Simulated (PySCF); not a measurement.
# C₃H₅ClO₂Si: core binding energies at several levels of theory, part 4 of 4

PySCF 2.14.0. Atoms count from 0. The steps go on from the part before.

## (9) X-ray photoelectron lines: SCAN, X2C

What the job is given:

```
{"job": {"kind": "xps", "basis": "def2-TZVP"}, "charge": 0, "multiplicity": 1}
C     -2.010730     0.384924    -0.175715
Si    -0.397021    -0.136307     0.537700
Cl    -0.666067    -0.795190     2.468689
O      0.444627    -1.284371    -0.366077
C      1.714567    -0.796435    -0.564392
C      1.914675     0.449366    -0.113377
O      0.816571     1.031964     0.473974
H     -1.868305     0.756778    -1.200681
H     -2.710865    -0.463398    -0.193814
H     -2.455172     1.182996     0.437579
H      2.426923    -1.455680    -1.057757
H      2.827601     1.041417    -0.152831
```

Level: delta-SCF UKS SCAN, def2-TZVP on the ionised atom, pcseg-1 elsewhere, spin-free X2C.

Output:

```text
ground state, core basis on atom 0 (C), 148 functions
  cycle   1  E = -1019.25878412  |g| = 8.25e-01
  cycle   2  E = -1019.01185598  |g| = 1.40e+00
  cycle   3  E = -1019.39020524  |g| = 2.09e-01
  cycle   4  E = -1019.39982125  |g| = 4.24e-02
  cycle   5  E = -1019.40025261  |g| = 1.15e-02
  cycle   6  E = -1019.40028747  |g| = 3.24e-03
  cycle   7  E = -1019.40028754  |g| = 1.99e-03
  cycle   8  E = -1019.40028807  |g| = 1.01e-03
  cycle   9  E = -1019.40029100  |g| = 2.11e-04
  E(ground) = -1019.45093487 Eh
hole in C 1s of atom 0
  cycle   1  E = -1008.14329351  |g| = 1.47e+00
  cycle   2  E = -1006.23421510  |g| = 2.02e+00
  cycle   3  E = -1008.47936705  |g| = 6.07e-01
  cycle   4  E = -1008.67083473  |g| = 2.02e-01
  cycle   5  E = -1008.68849314  |g| = 7.80e-02
  cycle   6  E = -1008.69089693  |g| = 2.94e-02
  cycle   7  E = -1008.69121910  |g| = 1.12e-02
  cycle   8  E = -1008.69126830  |g| = 4.87e-03
  cycle   9  E = -1008.69127646  |g| = 3.48e-03
  cycle  10  E = -1008.69128202  |g| = 1.16e-03
  cycle  11  E = -1008.69128454  |g| = 3.31e-04
  E(ion) = -1008.73972493 Eh   <S^2> = 0.7656   hole on atom = 1.000   binding energy = 291.467 eV
ground state, core basis on atom 1 (Si), 150 functions
  cycle   1  E = -1019.44610426  |g| = 7.48e-02
  cycle   2  E = -1019.44507154  |g| = 9.63e-02
  cycle   3  E = -1019.44736956  |g| = 8.80e-03
  cycle   4  E = -1019.44738865  |g| = 2.83e-03
  cycle   5  E = -1019.44739235  |g| = 2.26e-03
  cycle   6  E = -1019.44739063  |g| = 7.00e-04
  cycle   7  E = -1019.44739206  |g| = 1.62e-04
  E(ground) = -1019.45759699 Eh
hole in Si 1s of atom 1
  cycle   1  E = -950.42651764  |g| = 2.96e+00
  cycle   2  E = -949.78340515  |g| = 2.17e+00
  cycle   3  E = -950.66983171  |g| = 1.06e+00
  cycle   4  E = -951.33880709  |g| = 1.98e-01
  cycle   5  E = -951.35350614  |g| = 9.46e-02
  cycle   6  E = -951.35895780  |g| = 2.81e-02
  cycle   7  E = -951.35933962  |g| = 1.37e-02
  cycle   8  E = -951.35940032  |g| = 7.51e-03
  cycle   9  E = -951.35942695  |g| = 1.57e-03
  cycle  10  E = -951.35942805  |g| = 1.08e-03
  cycle  11  E = -951.35942851  |g| = 2.52e-04
  E(ion) = -951.37508693 Eh   <S^2> = 0.7518   hole on atom = 1.000   binding energy = 1852.619 eV
hole in Si 2p of atom 1
  cycle   1  E = -1015.11166899  |g| = 1.20e+00
  cycle   2  E = -1014.58278929  |g| = 1.41e+00
  cycle   3  E = -1015.31170104  |g| = 4.65e-01
  cycle   4  E = -1015.42679108  |g| = 1.01e-01
  cycle   5  E = -1015.42948121  |g| = 6.56e-02
  cycle   6  E = -1015.43127888  |g| = 1.70e-02
  cycle   7  E = -1015.43139789  |g| = 5.23e-03
  cycle   8  E = -1015.43141561  |g| = 1.84e-03
  cycle   9  E = -1015.43141469  |g| = 5.00e-04
  cycle  10  E = -1015.43141527  |g| = 5.46e-04
  cycle  11  E = -1015.43141553  |g| = 8.08e-05
  E(ion) = -1015.45128394 Eh   <S^2> = 0.7516   hole on atom = 1.003   binding energy = 109.017 eV
  2p3/2 = 108.870 eV   2p1/2 = 109.486 eV
ground state, core basis on atom 2 (Cl), 150 functions
  cycle   1  E = -1019.41113755  |g| = 5.08e-02
  cycle   2  E = -1019.41081765  |g| = 5.56e-02
  cycle   3  E = -1019.41157699  |g| = 1.28e-02
  cycle   4  E = -1019.41160376  |g| = 5.24e-03
  cycle   5  E = -1019.41160986  |g| = 1.34e-03
  cycle   6  E = -1019.41160647  |g| = 5.30e-04
  cycle   7  E = -1019.41160759  |g| = 1.63e-04
  E(ground) = -1019.44507708 Eh
hole in Cl 1s of atom 2
  cycle   1  E = -914.19845988  |g| = 3.72e+00
  cycle   2  E = -913.67188073  |g| = 2.01e+00
  cycle   3  E = -911.19384564  |g| = 1.92e+00
  cycle   4  E = -915.27443457  |g| = 2.06e-01
  cycle   5  E = -915.27787648  |g| = 1.99e-01
  cycle   6  E = -915.29525849  |g| = 6.62e-02
  cycle   7  E = -915.29687524  |g| = 2.27e-02
  cycle   8  E = -915.29709823  |g| = 8.17e-03
  cycle   9  E = -915.29712410  |g| = 3.89e-03
  cycle  10  E = -915.29712856  |g| = 2.28e-03
  cycle  11  E = -915.29712980  |g| = 3.35e-04
  E(ion) = -915.34175277 Eh   <S^2> = 0.7519   hole on atom = 1.000   binding energy = 2832.796 eV
hole in Cl 2p of atom 2
  cycle   1  E = -1011.33338175  |g| = 1.62e+00
  cycle   2  E = -1010.40003856  |g| = 1.56e+00
  cycle   3  E = -1011.51744193  |g| = 6.61e-01
  cycle   4  E = -1011.77916085  |g| = 1.13e-01
  cycle   5  E = -1011.78600783  |g| = 6.09e-02
  cycle   6  E = -1011.78766294  |g| = 2.14e-02
  cycle   7  E = -1011.78788871  |g| = 7.20e-03
  cycle   8  E = -1011.78790626  |g| = 4.40e-03
  cycle   9  E = -1011.78791535  |g| = 1.25e-03
  cycle  10  E = -1011.78791423  |g| = 6.01e-04
  cycle  11  E = -1011.78791453  |g| = 1.41e-04
  E(ion) = -1011.83066889 Eh   <S^2> = 0.7516   hole on atom = 1.001   binding energy = 207.199 eV
  2p3/2 = 206.621 eV   2p1/2 = 208.242 eV
ground state, core basis on atom 3 (O), 148 functions
  cycle   1  E = -1019.42943767  |g| = 6.05e-02
  cycle   2  E = -1019.42766816  |g| = 1.12e-01
  cycle   3  E = -1019.43005271  |g| = 2.35e-02
  cycle   4  E = -1019.43016983  |g| = 8.14e-03
  cycle   5  E = -1019.43018652  |g| = 1.44e-03
  cycle   6  E = -1019.43018671  |g| = 6.01e-04
  cycle   7  E = -1019.43018668  |g| = 1.49e-04
  E(ground) = -1019.47821033 Eh
hole in O 1s of atom 3
  cycle   1  E = -998.79715657  |g| = 2.14e+00
  cycle   2  E = -998.06875004  |g| = 2.12e+00
  cycle   3  E = -999.32631295  |g| = 7.62e-01
  cycle   4  E = -999.44444270  |g| = 5.67e-01
  cycle   5  E = -999.59631978  |g| = 1.38e-01
  cycle   6  E = -999.60303349  |g| = 6.27e-02
  cycle   7  E = -999.60470708  |g| = 1.51e-02
  cycle   8  E = -999.60480772  |g| = 5.18e-03
  cycle   9  E = -999.60482243  |g| = 1.86e-03
  cycle  10  E = -999.60482574  |g| = 1.02e-03
  cycle  11  E = -999.60482763  |g| = 7.05e-04
  cycle  12  E = -999.60483116  |g| = 5.44e-04
  cycle  13  E = -999.60483386  |g| = 2.89e-04
  E(ion) = -999.65355126 Eh   <S^2> = 0.7632   hole on atom = 1.000   binding energy = 539.456 eV
ground state, core basis on atom 4 (C), 148 functions
  cycle   1  E = -1019.40329593  |g| = 9.33e-02
  cycle   2  E = -1019.39772585  |g| = 1.91e-01
  cycle   3  E = -1019.40470492  |g| = 2.38e-02
  cycle   4  E = -1019.40485063  |g| = 6.08e-03
  cycle   5  E = -1019.40485750  |g| = 1.46e-03
  cycle   6  E = -1019.40486130  |g| = 5.88e-04
  cycle   7  E = -1019.40485752  |g| = 1.69e-04
  E(ground) = -1019.45617679 Eh
hole in C 1s of atom 4
  cycle   1  E = -1008.10557027  |g| = 1.47e+00
  cycle   2  E = -1005.63183945  |g| = 2.48e+00
  cycle   3  E = -1008.32658154  |g| = 8.42e-01
  cycle   4  E = -1008.53937773  |g| = 5.55e-01
  cycle   5  E = -1008.65059254  |g| = 1.47e-01
  cycle   6  E = -1008.66025761  |g| = 6.59e-02
  cycle   7  E = -1008.66249689  |g| = 1.95e-02
  cycle   8  E = -1008.66271112  |g| = 9.91e-03
  cycle   9  E = -1008.66279297  |g| = 6.26e-03
  cycle  10  E = -1008.66283795  |g| = 3.17e-03
  cycle  11  E = -1008.66286046  |g| = 1.15e-03
  cycle  12  E = -1008.66286282  |g| = 7.42e-04
  cycle  13  E = -1008.66286206  |g| = 2.34e-04
  E(ion) = -1008.71295304 Eh   <S^2> = 0.8037   hole on atom = 1.000   binding energy = 292.338 eV
```

Run time: 50 s. Hardware: 1 thread of Arm Neoverse V1, shared host; peak memory 0.56 GiB.

Binding energies by hole, beside the orbital energy of the ground state; the difference holds orbital relaxation and, for a density functional, its self-interaction error:

```tsv
hole	stands for	environment	ΔSCF (eV; 2p as the shell's mean)	−ε (eV)	⟨S²⟩
C1s on C0	C0	methyl carbon bonded to Si	291.47	273.9	0.766
Si1s on Si1	Si1	silicon bonded to C, Cl, 2 O, in a 5-membered ring	1852.62	1796.4	0.752
Si2p on Si1	Si1	silicon bonded to C, Cl, 2 O, in a 5-membered ring	109.08	98.1	0.752
Cl1s on Cl2	Cl2	chlorine bonded to Si	2832.80	2764.5	0.752
Cl2p on Cl2	Cl2	chlorine bonded to Si	207.16	193.8	0.752
O1s on O3	O3, O6	oxygen bonded to C, Si, in a 5-membered ring	539.46	517.4	0.763
C1s on C4	C4, C5	alkene carbon bearing oxygen	292.34	275.1	0.804
```

Each hole run stands for the others of its class of like atoms.

With the spin-orbit splitting: Si1 2p3/2 108.87, 2p1/2 109.49 eV; Cl2 2p3/2 206.62, 2p1/2 208.24 eV. The table gives each 2p level as the mean over the whole 2p shell (two parts 2p3/2, one part 2p1/2), which differs a little from the single hole in the log.

## (10) Core-electron binding energies: SCAN, non-relativistic

Settings changed since step 9:

```diff
@@ -1,2 +1,2 @@
-{"job": {"kind": "xps", "basis": "def2-TZVP"}, "charge": 0, "multiplicity": 1}
+{"job": {"kind": "xps", "x2c": false}, "charge": 0, "multiplicity": 1}
 C     -2.010730     0.384924    -0.175715
```

Level: delta-SCF UKS SCAN, pcX-2 on the ionised atom, pcseg-1 elsewhere, non-relativistic.

Output:

```text
ground state, core basis on atom 0 (C), 162 functions
  cycle   1  E = -1017.30860401  |g| = 8.23e-01
  cycle   2  E = -1017.06434863  |g| = 1.39e+00
  cycle   3  E = -1017.43861605  |g| = 2.06e-01
  cycle   4  E = -1017.44787136  |g| = 4.57e-02
  cycle   5  E = -1017.44836187  |g| = 1.13e-02
  cycle   6  E = -1017.44839222  |g| = 3.44e-03
  cycle   7  E = -1017.44839507  |g| = 2.14e-03
  cycle   8  E = -1017.44839518  |g| = 1.01e-03
  cycle   9  E = -1017.44839429  |g| = 2.27e-04
  E(ground) = -1017.49892523 Eh
hole in C 1s of atom 0
  cycle   1  E = -1006.19430822  |g| = 1.50e+00
  cycle   2  E = -1004.42358395  |g| = 2.14e+00
  cycle   3  E = -1006.59674476  |g| = 5.38e-01
  cycle   4  E = -1006.73396031  |g| = 2.24e-01
  cycle   5  E = -1006.75572812  |g| = 7.97e-02
  cycle   6  E = -1006.75776397  |g| = 3.76e-02
  cycle   7  E = -1006.75828012  |g| = 1.10e-02
  cycle   8  E = -1006.75833266  |g| = 3.69e-03
  cycle   9  E = -1006.75833968  |g| = 1.90e-03
  cycle  10  E = -1006.75834225  |g| = 1.80e-03
  cycle  11  E = -1006.75834247  |g| = 5.16e-04
  cycle  12  E = -1006.75834104  |g| = 2.23e-04
  E(ion) = -1006.80692810 Eh   <S^2> = 0.7670   hole on atom = 1.000   binding energy = 290.944 eV
ground state, core basis on atom 1 (Si), 173 functions
  cycle   1  E = -1017.50247066  |g| = 4.95e-02
  cycle   2  E = -1017.50216895  |g| = 5.72e-02
  cycle   3  E = -1017.50298365  |g| = 8.75e-03
  cycle   4  E = -1017.50299734  |g| = 6.12e-03
  cycle   5  E = -1017.50300240  |g| = 2.16e-03
  cycle   6  E = -1017.50300522  |g| = 7.93e-04
  cycle   7  E = -1017.50300522  |g| = 2.54e-04
  E(ground) = -1017.51398821 Eh
hole in Si 1s of atom 1
  cycle   1  E = -948.66755634  |g| = 4.32e+00
  cycle   2  E = -948.01679361  |g| = 2.54e+00
  cycle   3  E = -948.78793358  |g| = 1.25e+00
  cycle   4  E = -949.66472458  |g| = 3.15e-01
  cycle   5  E = -949.70731563  |g| = 1.12e-01
  cycle   6  E = -949.71377669  |g| = 5.55e-02
  cycle   7  E = -949.71553767  |g| = 2.24e-02
  cycle   8  E = -949.71571055  |g| = 9.82e-03
  cycle   9  E = -949.71574935  |g| = 4.02e-03
  cycle  10  E = -949.71575395  |g| = 1.98e-03
  cycle  11  E = -949.71575560  |g| = 3.83e-04
  E(ion) = -949.73110588 Eh   <S^2> = 0.7522   hole on atom = 1.000   binding energy = 1844.466 eV
hole in Si 2p of atom 1
  cycle   1  E = -1013.16841504  |g| = 1.24e+00
  cycle   2  E = -1012.63774842  |g| = 1.48e+00
  cycle   3  E = -1013.38177823  |g| = 4.55e-01
  cycle   4  E = -1013.48837326  |g| = 1.09e-01
  cycle   5  E = -1013.49146422  |g| = 6.87e-02
  cycle   6  E = -1013.49340465  |g| = 1.82e-02
  cycle   7  E = -1013.49351905  |g| = 7.66e-03
  cycle   8  E = -1013.49355091  |g| = 2.56e-03
  cycle   9  E = -1013.49355622  |g| = 9.60e-04
  cycle  10  E = -1013.49355451  |g| = 7.16e-04
  cycle  11  E = -1013.49355683  |g| = 8.65e-05
  E(ion) = -1013.51314261 Eh   <S^2> = 0.7518   hole on atom = 1.003   binding energy = 108.869 eV
  2p3/2 = 108.718 eV   2p1/2 = 109.340 eV
ground state, core basis on atom 2 (Cl), 173 functions
  cycle   1  E = -1017.47223499  |g| = 5.27e-02
  cycle   2  E = -1017.47186936  |g| = 6.10e-02
  cycle   3  E = -1017.47264632  |g| = 1.30e-02
  cycle   4  E = -1017.47266735  |g| = 7.53e-03
  cycle   5  E = -1017.47267734  |g| = 1.64e-03
  cycle   6  E = -1017.47267789  |g| = 9.24e-04
  cycle   7  E = -1017.47267685  |g| = 2.42e-04
  E(ground) = -1017.50533795 Eh
hole in Cl 1s of atom 2
  cycle   1  E = -912.65059204  |g| = 5.42e+00
  cycle   2  E = -912.29088479  |g| = 2.38e+00
  cycle   3  E = -909.50769839  |g| = 2.08e+00
  cycle   4  E = -913.77323288  |g| = 4.12e-01
  cycle   5  E = -913.86648547  |g| = 1.73e-01
  cycle   6  E = -913.87860784  |g| = 8.37e-02
  cycle   7  E = -913.88122881  |g| = 3.95e-02
  cycle   8  E = -913.88179358  |g| = 1.11e-02
  cycle   9  E = -913.88182511  |g| = 6.54e-03
  cycle  10  E = -913.88184017  |g| = 3.51e-03
  cycle  11  E = -913.88184711  |g| = 7.02e-04
  cycle  12  E = -913.88184668  |g| = 1.19e-04
  E(ion) = -913.92403233 Eh   <S^2> = 0.7522   hole on atom = 1.000   binding energy = 2818.591 eV
hole in Cl 2p of atom 2
  cycle   1  E = -1009.40687548  |g| = 1.70e+00
  cycle   2  E = -1008.58726338  |g| = 1.61e+00
  cycle   3  E = -1009.62144982  |g| = 6.40e-01
  cycle   4  E = -1009.86211408  |g| = 1.13e-01
  cycle   5  E = -1009.86731074  |g| = 6.23e-02
  cycle   6  E = -1009.86881413  |g| = 2.59e-02
  cycle   7  E = -1009.86908462  |g| = 9.94e-03
  cycle   8  E = -1009.86911702  |g| = 4.38e-03
  cycle   9  E = -1009.86912443  |g| = 1.88e-03
  cycle  10  E = -1009.86912595  |g| = 6.39e-04
  cycle  11  E = -1009.86912684  |g| = 1.29e-04
  E(ion) = -1009.91158991 Eh   <S^2> = 0.7518   hole on atom = 1.001   binding energy = 206.636 eV
  2p3/2 = 206.055 eV   2p1/2 = 207.681 eV
ground state, core basis on atom 3 (O), 162 functions
  cycle   1  E = -1017.47897679  |g| = 7.16e-02
  cycle   2  E = -1017.47736086  |g| = 1.05e-01
  cycle   3  E = -1017.47930094  |g| = 3.48e-02
  cycle   4  E = -1017.47948119  |g| = 1.78e-02
  cycle   5  E = -1017.47956208  |g| = 4.31e-03
  cycle   6  E = -1017.47956584  |g| = 8.44e-04
  cycle   7  E = -1017.47956663  |g| = 1.67e-04
  E(ground) = -1017.52764801 Eh
hole in O 1s of atom 3
  cycle   1  E = -996.86185583  |g| = 2.23e+00
  cycle   2  E = -996.09444937  |g| = 2.36e+00
  cycle   3  E = -997.47478327  |g| = 6.82e-01
  cycle   4  E = -997.50968268  |g| = 6.07e-01
  cycle   5  E = -997.68645400  |g| = 1.31e-01
  cycle   6  E = -997.69229681  |g| = 6.18e-02
  cycle   7  E = -997.69391172  |g| = 1.61e-02
  cycle   8  E = -997.69402648  |g| = 5.02e-03
  cycle   9  E = -997.69404120  |g| = 1.89e-03
  cycle  10  E = -997.69404419  |g| = 1.01e-03
  cycle  11  E = -997.69404612  |g| = 6.90e-04
  cycle  12  E = -997.69404918  |g| = 5.26e-04
  cycle  13  E = -997.69404924  |g| = 2.91e-04
  E(ion) = -997.74252052 Eh   <S^2> = 0.7639   hole on atom = 1.000   binding energy = 538.381 eV
ground state, core basis on atom 4 (C), 162 functions
  cycle   1  E = -1017.45090646  |g| = 9.94e-02
  cycle   2  E = -1017.44544929  |g| = 1.89e-01
  cycle   3  E = -1017.45223822  |g| = 2.76e-02
  cycle   4  E = -1017.45233724  |g| = 2.08e-02
  cycle   5  E = -1017.45243864  |g| = 2.52e-03
  cycle   6  E = -1017.45244235  |g| = 8.53e-04
  cycle   7  E = -1017.45244226  |g| = 1.84e-04
  E(ground) = -1017.50364364 Eh
hole in C 1s of atom 4
  cycle   1  E = -1006.15458903  |g| = 1.51e+00
  cycle   2  E = -1003.58796861  |g| = 2.65e+00
  cycle   3  E = -1006.42894031  |g| = 8.02e-01
  cycle   4  E = -1006.59386196  |g| = 5.82e-01
  cycle   5  E = -1006.71747470  |g| = 1.41e-01
  cycle   6  E = -1006.72647431  |g| = 6.21e-02
  cycle   7  E = -1006.72847704  |g| = 1.88e-02
  cycle   8  E = -1006.72870140  |g| = 6.95e-03
  cycle   9  E = -1006.72875334  |g| = 6.06e-03
  cycle  10  E = -1006.72878445  |g| = 3.39e-03
  cycle  11  E = -1006.72880180  |g| = 1.08e-03
  cycle  12  E = -1006.72880343  |g| = 6.55e-04
  cycle  13  E = -1006.72880333  |g| = 2.06e-04
  E(ion) = -1006.77917799 Eh   <S^2> = 0.8043   hole on atom = 1.000   binding energy = 291.828 eV
```

Wall time 52 s (1 thread of Arm Neoverse V1, shared host); peak memory 0.71 GiB.

The holes in one table. −ε is the ground-state orbital energy:

```tsv
hole	stands for	environment	ΔSCF (eV; 2p as the shell's mean)	−ε (eV)	⟨S²⟩
C1s on C0	C0	methyl carbon bonded to Si	290.94	273.9	0.767
Si1s on Si1	Si1	silicon bonded to C, Cl, 2 O, in a 5-membered ring	1844.47	1791.3	0.752
Si2p on Si1	Si1	silicon bonded to C, Cl, 2 O, in a 5-membered ring	108.93	98.1	0.752
Cl1s on Cl2	Cl2	chlorine bonded to Si	2818.59	2753.7	0.752
Cl2p on Cl2	Cl2	chlorine bonded to Si	206.60	193.5	0.752
O1s on O3	O3, O6	oxygen bonded to C, Si, in a 5-membered ring	538.38	517.1	0.764
C1s on C4	C4, C5	alkene carbon bearing oxygen	291.83	275.1	0.804
```

Each hole run stands for the others of its class of like atoms.

With the spin-orbit splitting: Si1 2p3/2 108.72, 2p1/2 109.34 eV; Cl2 2p3/2 206.06, 2p1/2 207.68 eV. The table gives each 2p level as the mean over the whole 2p shell (two parts 2p3/2, one part 2p1/2), which differs a little from the single hole in the log.

## (11) Outcome

The summary covers parts 1 to 4.

| quantity | value |
| --- | --- |
| point group | Cs |
| rotational constants (main isotopes) | 2.79, 1.55, 1.35 GHz |
| C1s binding energies, SCAN/pcX-2 | C4 291.93, C0 291.05 eV |
| Si1s binding energies, SCAN/pcX-2 | Si1 1848.81 eV |
| Si2p binding energies, SCAN/pcX-2 | Si1 108.87 eV |
| Cl1s binding energies, SCAN/pcX-2 | Cl2 2828.63 eV |
| Cl2p binding energies, SCAN/pcX-2 | Cl2 206.60 eV |
| O1s binding energies, SCAN/pcX-2 | O3 538.76 eV |
| C1s binding energies, B3LYP/pcX-2 | C4 292.00, C0 291.12 eV |
| Si1s binding energies, B3LYP/pcX-2 | Si1 1847.49 eV |
| Si2p binding energies, B3LYP/pcX-2 | Si1 108.90 eV |
| Cl1s binding energies, B3LYP/pcX-2 | Cl2 2826.20 eV |
| Cl2p binding energies, B3LYP/pcX-2 | Cl2 206.20 eV |
| O1s binding energies, B3LYP/pcX-2 | O3 538.50 eV |
| C1s binding energies, PBE0/pcX-2 | C4 291.46, C0 290.60 eV |
| Si1s binding energies, PBE0/pcX-2 | Si1 1846.67 eV |
| Si2p binding energies, PBE0/pcX-2 | Si1 108.58 eV |
| Cl1s binding energies, PBE0/pcX-2 | Cl2 2825.60 eV |
| Cl2p binding energies, PBE0/pcX-2 | Cl2 206.03 eV |
| O1s binding energies, PBE0/pcX-2 | O3 538.07 eV |
| C1s binding energies, PBE/pcX-2 | C4 290.95, C0 290.20 eV |
| Si1s binding energies, PBE/pcX-2 | Si1 1845.30 eV |
| Si2p binding energies, PBE/pcX-2 | Si1 108.07 eV |
| Cl1s binding energies, PBE/pcX-2 | Cl2 2824.06 eV |
| Cl2p binding energies, PBE/pcX-2 | Cl2 205.51 eV |
| O1s binding energies, PBE/pcX-2 | O3 537.75 eV |
| C1s binding energies, HF/pcX-2 (standing for 1 of 3 atoms) | C0 290.92 eV |
| Si1s binding energies, HF/pcX-2 | Si1 1850.14 eV |
| Si2p binding energies, HF/pcX-2 | Si1 108.72 eV |
| Cl1s binding energies, HF/pcX-2 | Cl2 2829.77 eV |
| Cl2p binding energies, HF/pcX-2 | Cl2 206.22 eV |
| O1s binding energies, HF/pcX-2 | O3 538.09 eV |
| C1s binding energies, SCAN/pcX-1 | C4 291.97, C0 291.06 eV |
| Si1s binding energies, SCAN/pcX-1 | Si1 1849.04 eV |
| Si2p binding energies, SCAN/pcX-1 | Si1 109.24 eV |
| Cl1s binding energies, SCAN/pcX-1 | Cl2 2828.66 eV |
| Cl2p binding energies, SCAN/pcX-1 | Cl2 206.71 eV |
| O1s binding energies, SCAN/pcX-1 | O3 538.91 eV |
| C1s binding energies, SCAN/def2-TZVP | C4 292.34, C0 291.47 eV |
| Si1s binding energies, SCAN/def2-TZVP | Si1 1852.62 eV |
| Si2p binding energies, SCAN/def2-TZVP | Si1 109.08 eV |
| Cl1s binding energies, SCAN/def2-TZVP | Cl2 2832.80 eV |
| Cl2p binding energies, SCAN/def2-TZVP | Cl2 207.16 eV |
| O1s binding energies, SCAN/def2-TZVP | O3 539.46 eV |
| C1s binding energies, SCAN/pcX-2, non-relativistic | C4 291.83, C0 290.94 eV |
| Si1s binding energies, SCAN/pcX-2, non-relativistic | Si1 1844.47 eV |
| Si2p binding energies, SCAN/pcX-2, non-relativistic | Si1 108.93 eV |
| Cl1s binding energies, SCAN/pcX-2, non-relativistic | Cl2 2818.59 eV |
| Cl2p binding energies, SCAN/pcX-2, non-relativistic | Cl2 206.60 eV |
| O1s binding energies, SCAN/pcX-2, non-relativistic | O3 538.38 eV |

What this shows: The start of the PBE0/def2-SVP relaxation was shaken at random by about 0.01 Å, so part of the energy gained, and of the first lengths quoted, undoes that. Over 6 steps the energy fell by 0.149 eV; of the close pairs, Si1–Cl2 changed most, 2.007 to 2.058 Å. No frequency check was run at this level, so the end point may be a saddle. At B3LYP/pcX-2: The C1s levels kept as sound span 0.88 eV, from C0 (methyl carbon bonded to Si) up to C4 (alkene carbon bearing oxygen). At PBE0/pcX-2: The C1s levels kept as sound span 0.86 eV, from C0 (methyl carbon bonded to Si) up to C4 (alkene carbon bearing oxygen). At PBE/pcX-2: The C1s levels kept as sound span 0.75 eV, from C0 (methyl carbon bonded to Si) up to C4 (alkene carbon bearing oxygen). At SCAN/pcX-1: The C1s levels kept as sound span 0.91 eV, from C0 (methyl carbon bonded to Si) up to C4 (alkene carbon bearing oxygen). At SCAN/def2-TZVP: C4 (alkene carbon bearing oxygen) binds its C1s electron 0.87 eV more tightly than C0 (methyl carbon bonded to Si). At SCAN/pcX-2, non-relativistic: C4 (alkene carbon bearing oxygen) binds its C1s electron 0.88 eV more tightly than C0 (methyl carbon bonded to Si).
